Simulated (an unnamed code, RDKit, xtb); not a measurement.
# [C7H13]+: which of the isomers drawn lies lowest?, part 2 of 2

Which of a sample of isomers of [C7H13]+ (charge +1) is the most stable in the gas at 298.15 K, and what are its properties? The sample is small against all isomers, and the most stable one of this formula need not be in it.

xtb, the unnamed code and PySCF; isolated molecules. The steps go on from the part before.

### Step 9. The final energy

Each finalist gets a single point at CCSD(T)/def2-SVP + MP2/def2-TZVPP - MP2/def2-SVP.

c176a, CCSD(T)/def2-SVP:

The input, input.yaml:

```yaml
crystal:
  periodic: [false, false, false]
  atoms:
    - symbol: C
      position_ang: [1.011320, -0.869605, 0.106027]
    - symbol: C
      position_ang: [-0.178242, -0.199811, 0.627841]
    - symbol: C
      position_ang: [-0.291230, 0.410821, 1.958501]
    - symbol: C
      position_ang: [-1.647725, 1.139472, 1.993556]
    - symbol: C
      position_ang: [-2.487263, 0.341266, 0.984999]
    - symbol: C
      position_ang: [-1.451567, -0.074309, -0.088670]
    - symbol: C
      position_ang: [-1.836104, -1.070017, -1.174888]
    - symbol: H
      position_ang: [0.809252, -1.968395, 0.184585]
    - symbol: H
      position_ang: [1.940626, -0.643205, 0.658692]
    - symbol: H
      position_ang: [1.131028, -0.706601, -0.986065]
    - symbol: H
      position_ang: [0.620351, 0.938988, 2.309487]
    - symbol: H
      position_ang: [-0.337950, -0.509608, 2.610119]
    - symbol: H
      position_ang: [-2.084644, 1.180848, 3.007628]
    - symbol: H
      position_ang: [-1.507254, 2.186077, 1.649859]
    - symbol: H
      position_ang: [-3.331058, 0.909231, 0.552065]
    - symbol: H
      position_ang: [-2.905883, -0.580445, 1.444028]
    - symbol: H
      position_ang: [-1.149053, 0.907136, -0.591061]
    - symbol: H
      position_ang: [-1.038796, -1.212658, -1.929657]
    - symbol: H
      position_ang: [-2.741896, -0.721366, -1.704738]
    - symbol: H
      position_ang: [-2.067047, -2.054289, -0.719148]
basis:
  gaussian:
    orbitals: def2-SVP
total_charge: 1
correlation:
  method: ccsd_t
  frozen_orbitals: {H: 0, C: 1}
```

On the command line:

```console
$ dft run input.yaml --threads 4 --pin off --max-ram 7830MiB --events-out events.jsonl --progress --plain --runs-dir runs
```

What it wrote (excerpt; [...] marks lines left out):

```text
Warning: RAYON_NUM_THREADS=4 ignored (pool sized by the plan → 4); use --threads N
Functional definition: HF
  name "HF"
[...]
1702 factors; integrals over basis functions are off by at most 1.5e-3 eV
[...]
mean field -7406.72689371 eV, -272.1921928842 hartree, gradient 2.1e-6 eV, S^2 0.000000; 0 other end points of the search recorded, 0 dependent functions left out
7 core orbitals not correlated: weight in the atoms' cores, before any rotation towards them, 1.000 or more for the frozen orbitals, at most 0.000 for the correlated occupied ones
reference -7406.72689371 eV, -272.1921928842 hartree; 20, 20 occupied and 136, 136 virtual orbitals, 1702 factors
second order -26.11979759 eV of doubles, -0.00000000 eV of singles
cycle   1  -27.58025625 eV  change    -1.5e0 eV  update   1.1e-1
[...]
cycle  10  -28.43193143 eV  change    1.7e-5 eV  update   2.5e-5
perturbative correction -0.96413806 eV, -0.0354314202 hartree
Total energy: -7436.12296321 eV, -273.2724785127 hartree
```

Wall time 57 s (4 threads of Arm Neoverse V2, shared host); peak memory 1.9 GiB.

### Step 10. c176a at MP2/def2-TZVPP

The input, input.yaml:

```yaml
crystal:
  periodic: [false, false, false]
  atoms:
    - {symbol: C, position_ang: [1.011320, -0.869605, 0.106027]}
    - {symbol: C, position_ang: [-0.178242, -0.199811, 0.627841]}
    - {symbol: C, position_ang: [-0.291230, 0.410821, 1.958501]}
    - {symbol: C, position_ang: [-1.647725, 1.139472, 1.993556]}
    - {symbol: C, position_ang: [-2.487263, 0.341266, 0.984999]}
    - {symbol: C, position_ang: [-1.451567, -0.074309, -0.088670]}
    - {symbol: C, position_ang: [-1.836104, -1.070017, -1.174888]}
    - {symbol: H, position_ang: [0.809252, -1.968395, 0.184585]}
    - {symbol: H, position_ang: [1.940626, -0.643205, 0.658692]}
    - {symbol: H, position_ang: [1.131028, -0.706601, -0.986065]}
    - {symbol: H, position_ang: [0.620351, 0.938988, 2.309487]}
    - {symbol: H, position_ang: [-0.337950, -0.509608, 2.610119]}
    - {symbol: H, position_ang: [-2.084644, 1.180848, 3.007628]}
    - {symbol: H, position_ang: [-1.507254, 2.186077, 1.649859]}
    - {symbol: H, position_ang: [-3.331058, 0.909231, 0.552065]}
    - {symbol: H, position_ang: [-2.905883, -0.580445, 1.444028]}
    - {symbol: H, position_ang: [-1.149053, 0.907136, -0.591061]}
    - {symbol: H, position_ang: [-1.038796, -1.212658, -1.929657]}
    - {symbol: H, position_ang: [-2.741896, -0.721366, -1.704738]}
    - {symbol: H, position_ang: [-2.067047, -2.054289, -0.719148]}
basis:
  gaussian: {orbitals: def2-TZVPP}
total_charge: 1
correlation: {method: mp2, frozen_orbitals: {H: 0, C: 1}}
```

On the command line:

```console
$ dft run input.yaml --threads 4 --pin off --max-ram 7830MiB --events-out events.jsonl --progress --plain --runs-dir runs
```

What it wrote:

```text
Warning: RAYON_NUM_THREADS=4 ignored (pool sized by the plan → 4); use --threads N
Functional definition: HF
  name "HF"
  exchange = exact_x
  correlation = 0
2322 factors; integrals over basis functions are off by at most 1.2e-3 eV
mean field evaluation 1: about -7406.5947 eV, gradient 5.3e1 eV
mean field evaluation 2: about -7406.9234 eV, gradient 5.3e1 eV
mean field evaluation 4: about -7414.5966 eV, gradient 5.5e0 eV
mean field evaluation 8: about -7414.7238 eV, gradient 3.7e-1 eV
mean field -7414.72491803 eV, -272.4861148565 hartree, gradient 4.3e-6 eV, S^2 0.000000; 0 other end points of the search recorded, 0 dependent functions left out
7 core orbitals not correlated: weight in the atoms' cores, before any rotation towards them, 1.000 or more for the frozen orbitals, at most 0.000 for the correlated occupied ones
reference -7414.72491803 eV, -272.4861148565 hartree; 20, 20 occupied and 372, 372 virtual orbitals, 2322 factors
second order -31.66465044 eV of doubles, -0.00000000 eV of singles
Total energy: -7446.38956847 eV, -273.6497692971 hartree
```

Wall time 14 s (4 threads of Arm Neoverse V2, shared host); peak memory 1.8 GiB.

### Step 11. c809a at CCSD(T)/def2-SVP

The input, input.yaml:

```yaml
basis:
  gaussian:
    orbitals: def2-SVP
crystal:
  periodic: [false, false, false]
  atoms:
    - symbol: C
      position_ang: [1.798030, 1.592454, 1.392989]
    - symbol: C
      position_ang: [0.770384, 0.811906, 0.708885]
    - symbol: C
      position_ang: [0.391955, -0.561514, 1.053208]
    - symbol: C
      position_ang: [-0.466584, -1.078746, -0.112072]
    - symbol: C
      position_ang: [-1.139808, 0.202872, -0.649935]
    - symbol: C
      position_ang: [-1.679064, 0.119732, -2.073081]
    - symbol: C
      position_ang: [-0.018736, 1.254318, -0.442412]
    - symbol: H
      position_ang: [1.652330, 2.686824, 1.316584]
    - symbol: H
      position_ang: [2.752339, 1.362766, 0.850093]
    - symbol: H
      position_ang: [1.973905, 1.258355, 2.434791]
    - symbol: H
      position_ang: [1.205090, -1.190665, 1.473553]
    - symbol: H
      position_ang: [-0.275032, -0.355752, 1.943427]
    - symbol: H
      position_ang: [0.195000, -1.522640, -0.887276]
    - symbol: H
      position_ang: [-1.186471, -1.858499, 0.197173]
    - symbol: H
      position_ang: [-1.969803, 0.480922, 0.038941]
    - symbol: H
      position_ang: [-2.471234, -0.650533, -2.144274]
    - symbol: H
      position_ang: [-2.123296, 1.082144, -2.394480]
    - symbol: H
      position_ang: [-0.878800, -0.149378, -2.793447]
    - symbol: H
      position_ang: [0.731622, 1.126543, -1.279110]
    - symbol: H
      position_ang: [-0.270513, 2.335198, -0.462954]
total_charge: 1
correlation:
  method: ccsd_t
  frozen_orbitals: {H: 0, C: 1}
```

On the command line:

```console
$ dft run input.yaml --threads 4 --pin off --max-ram 7830MiB --events-out events.jsonl --progress --plain --runs-dir runs
```

What it wrote (excerpt; [...] marks lines left out):

```text
Warning: RAYON_NUM_THREADS=4 ignored (pool sized by the plan → 4); use --threads N
Functional definition: HF
  name "HF"
[...]
1704 factors; integrals over basis functions are off by at most 1.2e-3 eV
[...]
mean field -7406.71239637 eV, -272.1916601166 hartree, gradient 2.7e-6 eV, S^2 0.000000; 0 other end points of the search recorded, 0 dependent functions left out
7 core orbitals not correlated: weight in the atoms' cores, before any rotation towards them, 1.000 or more for the frozen orbitals, at most 0.000 for the correlated occupied ones
reference -7406.71239637 eV, -272.1916601166 hartree; 20, 20 occupied and 136, 136 virtual orbitals, 1704 factors
second order -26.07626308 eV of doubles, -0.00000000 eV of singles
cycle   1  -27.55101013 eV  change    -1.5e0 eV  update   1.1e-1
[...]
cycle  10  -28.39905059 eV  change    9.9e-6 eV  update   3.4e-5
perturbative correction -0.95698772 eV, -0.0351686500 hartree
Total energy: -7436.06843468 eV, -273.2704746263 hartree
```

Run time: 57 s. Hardware: 4 threads of Arm Neoverse V2, shared host; peak memory 1.9 GiB.

### Step 12. Free energies and the winner

Energies in kcal/mol from c176a; G adds the thermal terms to the CCSD(T)/def2-SVP + MP2/def2-TZVPP - MP2/def2-SVP energy. The columns left of the relaxed level are at the tight-binding geometries.

```
label              SMILES     spin  GFN2-xTB  HF/STO-3G  r2SCAN-D4/def2-SVP  PBE-D3(BJ)/def2-SVP  HF/def2-SVP  MP2/def2-SVP  CCSD(T)/def2-SVP + MP2/def2-TZVPP - MP2/def2-SVP    G  share at equilibrium     T1
c176a   C[C+]1CCC[C@@H]1C  singlet       0.0        0.0                 0.0                  0.0          0.0           0.0                                               0.0  0.0                70.7 %  0.012
c809a  C[C+]1CC[C@H](C)C1  singlet       0.1        0.8                 1.4                  1.5          0.3           1.3                                               1.1  0.6                27.6 %  0.012
c436b        CC[C+]1CCCC1  singlet       1.2        1.1                 2.3                  1.9          1.2           2.8                                               2.1  2.2                 1.7 %  0.012
```

Lowest found: c176a, `C[C+]1CCC[C@@H]1C`, a singlet. Some bond lengths: C1–C2 1.461 Å, C2–C3 1.468 Å, C3–C4 1.540 Å, C4–C5 1.536 Å, C2–C6 1.466 Å, C5–C6 1.549 Å, C6–C7 1.523 Å, C1–H8 1.120 Å, C1–H9 1.105 Å, C1–H10 1.111 Å, C3–H11 1.110 Å, C3–H12 1.129 Å, C4–H13 1.105 Å, C4–H14 1.111 Å, C5–H15 1.105 Å, C5–H16 1.112 Å. Some angles: C1–C2–C3 125.2°, C1–C2–C6 124.9°, C3–C2–C6 109.9°, C2–C3–C4 106.6°, C3–C4–C5 102.7°, C4–C5–C6 103.2°, C2–C6–C5 105.4°, C2–C6–C7 120.8°, C5–C6–C7 120.1°, C2–C1–H8 106.1°.

```xyz
20

C     1.0113   -0.8696    0.1060
C    -0.1782   -0.1998    0.6278
C    -0.2912    0.4108    1.9585
C    -1.6477    1.1395    1.9936
C    -2.4873    0.3413    0.9850
C    -1.4516   -0.0743   -0.0887
C    -1.8361   -1.0700   -1.1749
H     0.8093   -1.9684    0.1846
H     1.9406   -0.6432    0.6587
H     1.1310   -0.7066   -0.9861
H     0.6204    0.9390    2.3095
H    -0.3379   -0.5096    2.6101
H    -2.0846    1.1808    3.0076
H    -1.5073    2.1861    1.6499
H    -3.3311    0.9092    0.5521
H    -2.9059   -0.5804    1.4440
H    -1.1491    0.9071   -0.5911
H    -1.0388   -1.2127   -1.9297
H    -2.7419   -0.7214   -1.7047
H    -2.0670   -2.0543   -0.7191
```

### Step 13. Results

This closing draws on all 2 parts.

| quantity | value |
| --- | --- |
| lowest structure found | C[C+]1CCC[C@@H]1C, singlet |
| next finalist | C[C+]1CC[C@H](C)C1, singlet, 0.6 kcal/mol higher in G |
| share at equilibrium, among the finalists | 70.7 % |
| funnel | 43 starts, 40 minima at GFN2-xTB, 18 screening runs, 6 relaxed, 3 ranked |

The search ends on `C[C+]1CCC[C@@H]1C`. Its margin of 0.6 kcal/mol is inside the likely error of CCSD(T)/def2-SVP + MP2/def2-TZVPP - MP2/def2-SVP with harmonic terms (about 1.5 kcal/mol), so the order of the first two is not settled. r2SCAN-D4/def2-SVP, PBE-D3(BJ)/def2-SVP, HF/def2-SVP and MP2/def2-SVP already put its bonding pattern lowest among the structures in one piece; GFN2-xTB favours the singlet C[C+]1CC[C@H](C)C1 (c809b, not a finalist); HF/STO-3G favours the singlet CC[C+]1CCCC1 (c436a, not a finalist). 8 minima inside the window were never screened. The search is not exhaustive (a finite list of starts, one conformer a finalist), so a lower isomer can't be ruled out. Only 14 drawn patterns were tried, so whole families of isomers are missing, and the result ranks this sample alone.
